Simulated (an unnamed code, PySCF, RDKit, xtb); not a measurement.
# CH2AlF2Li: from the formula to a structure, part 2 of 2

Only the formula CH2AlF2Li is given. Aim: find the structure of lowest free energy at 298.15 K, then its properties.

xtb, the unnamed code and PySCF; isolated molecules.

### 13 Density, orbitals and dipole (PBE0/def2-TZVPD)

Input file input.yaml:

```yaml
crystal:
  periodic: [false, false, false]
  atoms:
    - {symbol: C, position_ang: [0.169629, -0.474643, -1.732262]}
    - {symbol: Al, position_ang: [1.265056, -1.678822, -0.831148]}
    - {symbol: F, position_ang: [1.097284, -1.074120, 0.808802]}
    - {symbol: F, position_ang: [1.894052, -3.220195, -0.806125]}
    - {symbol: Li, position_ang: [-0.348026, -0.106046, 0.223021]}
    - {symbol: H, position_ang: [-0.267449, -0.747543, -2.701939]}
    - {symbol: H, position_ang: [0.650973, 0.520890, -1.836035]}
basis:
  gaussian: {orbitals: def2-TZVPD}
hamiltonian: {xc: {name: PBE0}}
output: {forces: true, orbitals: {seedname: orbitals}}
```

Started as:

```console
$ dft run input.yaml --threads 2 --pin off --max-ram 4350MiB --events-out events.jsonl --progress --plain --runs-dir runs
```

Log, shortened:

```text
Warning: RAYON_NUM_THREADS=2 ignored (pool sized by the plan → 2); use --threads N
Functional definition: PBE0
  name "PBE0"
[...]
1129 factors; their error is unknown
[...]
mean field -13302.20484817 eV, -488.8470116118 hartree, gradient 7.0e-6 eV, S^2 0.000000; 0 other end points of the search recorded, 0 dependent functions left out
[...]
reference -13302.20489799 eV, -488.8470134429 hartree; 21, 21 occupied and 174, 174 virtual orbitals, 1129 factors
[...]
Atom 2 at     1.097284    -1.074120     0.808802 Å, force     0.146813    -0.172040    -0.157131 eV/Å
Atom 3 at     1.894052    -3.220195    -0.806125 Å, force    -0.126834     0.394475    -0.022016 eV/Å
Atom 4 at    -0.348026    -0.106046     0.223021 Å, force    -0.090370     0.102366    -0.059449 eV/Å
Atom 5 at    -0.267449    -0.747543    -2.701939 Å, force     0.156525     0.069414     0.285300 eV/Å
Atom 6 at     0.650973     0.520890    -1.836035 Å, force    -0.128739    -0.241068     0.034596 eV/Å
Dipole moment:    -0.428743     0.620501     0.539150 e Å
```

It took 4.2 s on 2 threads of Arm Neoverse V2, shared host.

### 14 Frequencies after a tight-binding relaxation (GFN2-xTB)

Input file start.xyz:

```xyz
7
c487a
C      0.169629    -0.474643    -1.732262
Al     1.265056    -1.678822    -0.831148
F      1.097284    -1.074120     0.808802
F      1.894052    -3.220195    -0.806125
Li    -0.348026    -0.106046     0.223021
H     -0.267449    -0.747543    -2.701939
H      0.650973     0.520890    -1.836035
```

Started as:

```console
$ xtb start.xyz --gfn 2 --ohess tight
```

Log, shortened:

```text
[...]
         ::                     SUMMARY                     ::
         :::::::::::::::::::::::::::::::::::::::::::::::::::::
         :: total energy             -14.102635553665 Eh    ::
         :: gradient norm              0.000306748885 Eh/a0 ::
         :: HOMO-LUMO gap              2.367392785753 eV    ::
         ::.................................................::
         :: SCC energy               -14.176125168890 Eh    ::
         :: -> isotropic ES            0.078818398859 Eh    ::
         :: -> anisotropic ES          0.003082942006 Eh    ::
         :: -> anisotropic XC         -0.002245355965 Eh    ::
         :: -> dispersion             -0.002651800661 Eh    ::
         :: repulsion energy           0.073489615225 Eh    ::
         :: add. restraining           0.000000000000 Eh    ::
         :: total charge              -0.000000000000 e     ::
         :::::::::::::::::::::::::::::::::::::::::::::::::::::
[...]
          | TOTAL ENERGY              -14.102635553668 Eh   |
          | TOTAL ENTHALPY            -14.066391654786 Eh   |
          | TOTAL FREE ENERGY         -14.105308427660 Eh   |
          | GRADIENT NORM               0.000306737643 Eh/α |
[...]
```

### 15 Electronic excitations (TD-B3LYP/def2-SVPD)

An in-house driver calls PySCF's response routines at TD-B3LYP/def2-SVPD; it has no typed input.

Log:

```text
coarse grid: 7200 points
cycle   1  E = -488.6447953204  dE =  1.992e-01  |g| = 9.449e-01  |ddm| = 2.795e+00
cycle   2  E = -488.2467785421  dE =  3.980e-01  |g| = 1.597e+00  |ddm| = 2.506e+00
cycle   3  E = -488.8396330580  dE = -5.929e-01  |g| = 7.033e-02  |ddm| = 1.776e+00
cycle   4  E = -488.8396851298  dE = -5.207e-05  |g| = 8.763e-02  |ddm| = 2.247e-01
cycle   5  E = -488.8417002349  dE = -2.015e-03  |g| = 9.093e-03  |ddm| = 8.409e-02
cycle   6  E = -488.8417218622  dE = -2.163e-05  |g| = 3.523e-03  |ddm| = 1.456e-02
cycle   7  E = -488.8417248476  dE = -2.985e-06  |g| = 1.489e-03  |ddm| = 4.212e-03
final grid: 67904 points
cycle   8  E = -488.8887099782  dE = -1.071e-04  |g| = 1.202e-02  |ddm| = 4.341e-02
cycle   9  E = -488.8886708462  dE =  3.913e-05  |g| = 1.877e-02  |ddm| = 2.076e-02
cycle  10  E = -488.8887350579  dE = -6.421e-05  |g| = 1.401e-03  |ddm| = 1.370e-02
cycle  11  E = -488.8887353718  dE = -3.139e-07  |g| = 7.676e-04  |ddm| = 1.795e-03
cycle  12  E = -488.8887354899  dE = -1.181e-07  |g| = 1.103e-04  |ddm| = 6.527e-04
cycle  13  E = -488.8887354927  dE = -2.772e-09  |g| = 4.068e-05  |ddm| = 1.618e-04
cycle  14  E = -488.8887354930  dE = -3.685e-10  |g| = 1.799e-05  |ddm| = 5.590e-05
converged SCF energy = -488.8887354930

Static polarisability (au): isotropic 54.135, principal 42.523 46.593 73.289

Singlet excitations
state   eV       nm        f      main configurations
  1   3.2695    379.2   0.10914   H->L 0.98
  2   4.3127    287.5   0.01728   H->L+1 0.59, H->L+2 0.37
  3   4.4515    278.5   0.02496   H->L+2 0.61, H->L+1 0.35
  4   5.0392    246.0   0.02645   H->L+3 0.56, H->L+4 0.42
  5   5.2215    237.4   0.11023   H->L+4 0.52, H->L+3 0.42
  6   5.7766    214.6   0.02723   H->L+5 0.92
  7   6.1124    202.8   0.07753   H-1->L 0.86
  8   6.2731    197.6   0.02105   H->L+6 0.91

Triplet excitations (Tamm-Dancoff, eV): 2.7524 3.6303 4.2482
```

The roots found:

| excited state | energy (eV) | strength |
| --- | --- | --- |
| 1 | 3.269 | 0.1091 |
| 2 | 4.313 | 0.0173 |
| 3 | 4.452 | 0.0250 |
| 4 | 5.039 | 0.0265 |
| 5 | 5.221 | 0.1102 |
| 6 | 5.777 | 0.0272 |
| 7 | 6.112 | 0.0775 |
| 8 | 6.273 | 0.0210 |

### 16 NMR shieldings (GIAO PBE0/pcSseg-1)

An in-house driver calls PySCF's response routines at GIAO PBE0/pcSseg-1; it has no typed input.

Log:

```text
coarse grid: 7200 points
cycle   1  E = -488.5067622260  dE =  1.909e-01  |g| = 9.350e-01  |ddm| = 2.365e+00
cycle   2  E = -488.2962963899  dE =  2.105e-01  |g| = 1.386e+00  |ddm| = 1.665e+00
cycle   3  E = -488.6793004334  dE = -3.830e-01  |g| = 4.708e-02  |ddm| = 1.101e+00
cycle   4  E = -488.6794027597  dE = -1.023e-04  |g| = 5.365e-02  |ddm| = 1.161e-01
cycle   5  E = -488.6800890185  dE = -6.863e-04  |g| = 6.482e-03  |ddm| = 4.388e-02
cycle   6  E = -488.6800981395  dE = -9.121e-06  |g| = 2.395e-03  |ddm| = 9.283e-03
final grid: 67904 points
cycle   7  E = -488.6996912973  dE = -1.178e-04  |g| = 8.889e-03  |ddm| = 2.096e-02
cycle   8  E = -488.6996828690  dE =  8.428e-06  |g| = 1.158e-02  |ddm| = 1.073e-02
cycle   9  E = -488.6997036578  dE = -2.079e-05  |g| = 8.608e-04  |ddm| = 6.236e-03
cycle  10  E = -488.6997037790  dE = -1.212e-07  |g| = 2.866e-04  |ddm| = 9.291e-04
cycle  11  E = -488.6997037927  dE = -1.377e-08  |g| = 1.262e-04  |ddm| = 2.955e-04
cycle  12  E = -488.6997037959  dE = -3.113e-09  |g| = 2.305e-05  |ddm| = 1.075e-04
cycle  13  E = -488.6997037960  dE = -1.220e-10  |g| = 7.686e-06  |ddm| = 2.613e-05
converged SCF energy = -488.6997037960

GIAO shielding tensors (ppm)
atom      isotropic    diamagn.    paramagn.     s11        s22        s33       span
  0 C      205.527     251.308     -45.781    182.246    198.019    236.316     54.070
  1 Al     433.222     793.575    -360.353    315.588    385.642    598.436    282.848
  2 F      343.184     470.984    -127.800    236.526    330.572    462.456    225.930
  3 F      335.527     469.547    -134.021    246.078    303.322    457.180    211.102
  4 Li      88.680     101.535     -12.855     79.539     88.294     98.206     18.667
  5 H       32.161      29.001       3.160     26.597     27.851     42.036     15.438
  6 H       31.830      30.220       1.610     27.871     29.121     38.497     10.626
```

Isotropic shieldings (absolute, not shifts):

| atoms | shielding (ppm) |
| --- | --- |
| C1 | 205.5 |
| Al2 | 433.2 |
| F3 | 343.2 |
| F4 | 335.5 |
| Li5 | 88.7 |
| H6 | 32.16 |
| H7 | 31.83 |

### 17 The cation at the same geometry (PBE0/def2-TZVPD)

Edit input.yaml of step 13 so:

```diff
@@ -11,4 +11,9 @@
 basis:
-  gaussian: {orbitals: def2-TZVPD}
-hamiltonian: {xc: {name: PBE0}}
-output: {forces: true, orbitals: {seedname: orbitals}}
+  gaussian:
+    orbitals: def2-TZVPD
+magnetization:
+  spin_polarized: true
+  initial_magnetization: 1
+total_charge: 1
+hamiltonian:
+  xc: {name: PBE0}
```

Started as:

```console
$ dft run input.yaml --threads 2 --pin off --max-ram 4350MiB --events-out events.jsonl --progress --plain --runs-dir runs
```

Log, shortened:

```text
Warning: RAYON_NUM_THREADS=2 ignored (pool sized by the plan → 2); use --threads N
[... 2 set-up lines as earlier in the session ...]
[...]
1129 factors; their error is unknown
[...]
mean field -13294.46587318 eV, -488.5626095268 hartree, gradient 2.1e-5 eV, S^2 0.754124; 0 other end points of the search recorded, 0 dependent functions left out
reference -13294.46591412 eV, -488.5626110314 hartree; 21, 20 occupied and 174, 175 virtual orbitals, 1129 factors
Total energy: -13294.46591412 eV, -488.5626110314 hartree
```

It took 5.4 s on 2 threads of Arm Neoverse V2, shared host; peak memory 0.53 GiB.

Difference from the parent: 7.74 eV.

### 18 The anion at the same geometry (PBE0/def2-TZVPD)

Edit input.yaml of step 17 so:

```diff
@@ -1 +1,4 @@
+basis:
+  gaussian:
+    orbitals: def2-TZVPD
 crystal:
@@ -10,5 +13,3 @@
     - {symbol: H, position_ang: [0.650973, 0.520890, -1.836035]}
-basis:
-  gaussian:
-    orbitals: def2-TZVPD
+total_charge: -1
 magnetization:
@@ -16,4 +17,5 @@
   initial_magnetization: 1
-total_charge: 1
 hamiltonian:
   xc: {name: PBE0}
+scf:
+  lower_state_search: off
```

Started as:

```console
$ dft run input.yaml --threads 2 --pin off --max-ram 4350MiB --events-out events.jsonl --progress --plain --runs-dir runs
```

Log, shortened:

```text
Warning: RAYON_NUM_THREADS=2 ignored (pool sized by the plan → 2); use --threads N
[... 2 set-up lines as earlier in the session ...]
[...]
1129 factors; their error is unknown
[...]
mean field -13302.49435167 eV, -488.8576506692 hartree, gradient 5.3e-6 eV, S^2 0.755799; 0 other end points of the search recorded, 0 dependent functions left out
reference -13302.49439618 eV, -488.8576523052 hartree; 22, 21 occupied and 173, 174 virtual orbitals, 1129 factors
Total energy: -13302.49439618 eV, -488.8576523052 hartree
Checks for a lower state left out: stability, starts, cluster_reference, orbital_swaps, neighbouring_geometries, increment
```

It took 4.2 s on 2 threads of Arm Neoverse V2, shared host.

Parent less the species with the added electron: 0.29 eV.

### 19 The triplet at the same geometry (PBE0/def2-TZVPD)

Edit input.yaml of step 18 so:

```diff
@@ -1,4 +1 @@
-basis:
-  gaussian:
-    orbitals: def2-TZVPD
 crystal:
@@ -13,9 +10,5 @@
     - {symbol: H, position_ang: [0.650973, 0.520890, -1.836035]}
-total_charge: -1
-magnetization:
-  spin_polarized: true
-  initial_magnetization: 1
-hamiltonian:
-  xc: {name: PBE0}
-scf:
-  lower_state_search: off
+basis:
+  gaussian: {orbitals: def2-TZVPD}
+magnetization: {spin_polarized: true, initial_magnetization: 2}
+hamiltonian: {xc: {name: PBE0}}
```

Started as:

```console
$ dft run input.yaml --threads 2 --pin off --max-ram 4350MiB --events-out events.jsonl --progress --plain --runs-dir runs
```

Log, shortened:

```text
Warning: RAYON_NUM_THREADS=2 ignored (pool sized by the plan → 2); use --threads N
[... 2 set-up lines as earlier in the session ...]
[...]
1129 factors; their error is unknown
[...]
mean field -13299.37276422 eV, -488.7429344466 hartree, gradient 6.3e-6 eV, S^2 2.005535; 2 other end points of the search recorded, 0 dependent functions left out
reference -13299.37281600 eV, -488.7429363492 hartree; 22, 20 occupied and 173, 175 virtual orbitals, 1129 factors
Total energy: -13299.37281600 eV, -488.7429363492 hartree
```

Wall time 6.9 s (2 threads of Arm Neoverse V2, shared host); peak memory 0.54 GiB.

It lies 2.83 eV above the singlet.

### 20 Stability of the closed-shell solution (PBE0/def2-SVP)

Input file input.xyz:

```xyz
7

C      0.169629    -0.474643    -1.732262
Al     1.265056    -1.678822    -0.831148
F      1.097284    -1.074120     0.808802
F      1.894052    -3.220195    -0.806125
Li    -0.348026    -0.106046     0.223021
H     -0.267449    -0.747543    -2.701939
H      0.650973     0.520890    -1.836035
```

Input file job.py:

```python
from pyscf import gto, dft

mol = gto.M(
    atom='input.xyz',
    basis='def2-svp',
    max_memory=3100,
    charge=0,
    spin=0,
    verbose=3,
)

mf = dft.RKS(mol, xc='pbe0')
mf = mf.density_fit(auxbasis='def2-universal-jkfit')
mf.max_cycle = 100
mf.grids.level = 3
mf.kernel()
if not mf.converged:
    mf = mf.newton().run(mf.mo_coeff, mf.mo_occ)

etot = mf.e_tot
print('E(%s) = %.9f' % ('PBE0', etot))
mo_i, mo_e, stable_i, stable_e = mf.stability(internal=True, external=True, return_status=True)
print('stable: internal', stable_i, 'external', stable_e)
```

Started as:

```console
$ OMP_NUM_THREADS=2 python job.py
```

Log:

```text
converged SCF energy = -488.459750381132
E(PBE0) = -488.459750381
<class 'pyscf.df.df_jk.DFRKS'> wavefunction is stable in the internal stability analysis
<class 'pyscf.df.df_jk.DFRKS'> wavefunction is stable in the real -> complex stability analysis
<class 'pyscf.df.df_jk.DFRKS'> wavefunction is stable in the RHF/RKS -> UHF/UKS stability analysis
stable: internal True external True
```

### 21 Summary of results

The summary covers parts 1 to 2.

```
                                                       quantity                                                                               value
                                         lowest structure found                                                [F][Al]1[CH2][Li][F]1 ‡, singlet, C1
                                                  next finalist                         [F][Al]1[Li][F][CH2]1 ‡, singlet, 64.8 kcal/mol higher in G
                      share at equilibrium, among the finalists                                                                             100.0 %
                                                         funnel  28 starts, 15 minima at GFN2-xTB, 8 screening runs, 4 rescued, 3 relaxed, 3 ranked
harmonic wavenumbers, lowest and highest (PBE0-D3(BJ)/def2-SVP)                                                                   131 and 3188 cm⁻¹
                            rotational constants, same geometry                                                        0.2398, 0.1295, 0.08765 cm⁻¹
                                dipole moment (PBE0/def2-TZVPD)                                                                              4.45 D
                                  HOMO energy (PBE0/def2-TZVPD)                                                                            -5.69 eV
                                  LUMO energy (PBE0/def2-TZVPD)                                                                            -1.19 eV
                                HOMO–LUMO gap (PBE0/def2-TZVPD)                                                                             4.50 eV
                         lowest excitation (TD-B3LYP/def2-SVPD)                                                                 3.27 eV (f = 0.109)
                   strongest of the states computed, same level                                                                 5.22 eV (f = 0.110)
            lowest triplet excitation, same level, Tamm-Dancoff                                                                             2.75 eV
                                     vertical ionisation energy                                                                             7.74 eV
                                     vertical electron affinity                                                                             0.29 eV
                                  vertical triplet less singlet                                                                            +2.83 eV
```

The lowest structure found is `[F][Al]1[CH2][Li][F]1` ‡. Among the finalists first place is clear (64.8 kcal/mol); structures outside the list aren't covered. r2SCAN-D4/def2-SVP, PBE0-D3(BJ)/def2-SVP, HF/def2-TZVP and MP2/def2-TZVP already put its bonding pattern lowest among the structures in one piece. The search is not exhaustive (a finite list of starts, one conformer a finalist), so a lower isomer can't be ruled out. Patterns outside the rules of the enumeration were met only by chance. Bonds to the alkali or alkaline-earth atom are largely ionic, and its place along soft bends is ill-defined. The lowest isomer need not be the one that is made and kept in a bottle, which depends on barriers.

‡ marks the bonded skeleton alone, with all bonds drawn single: no Lewis structure was assigned that passes a check against the bond lengths.
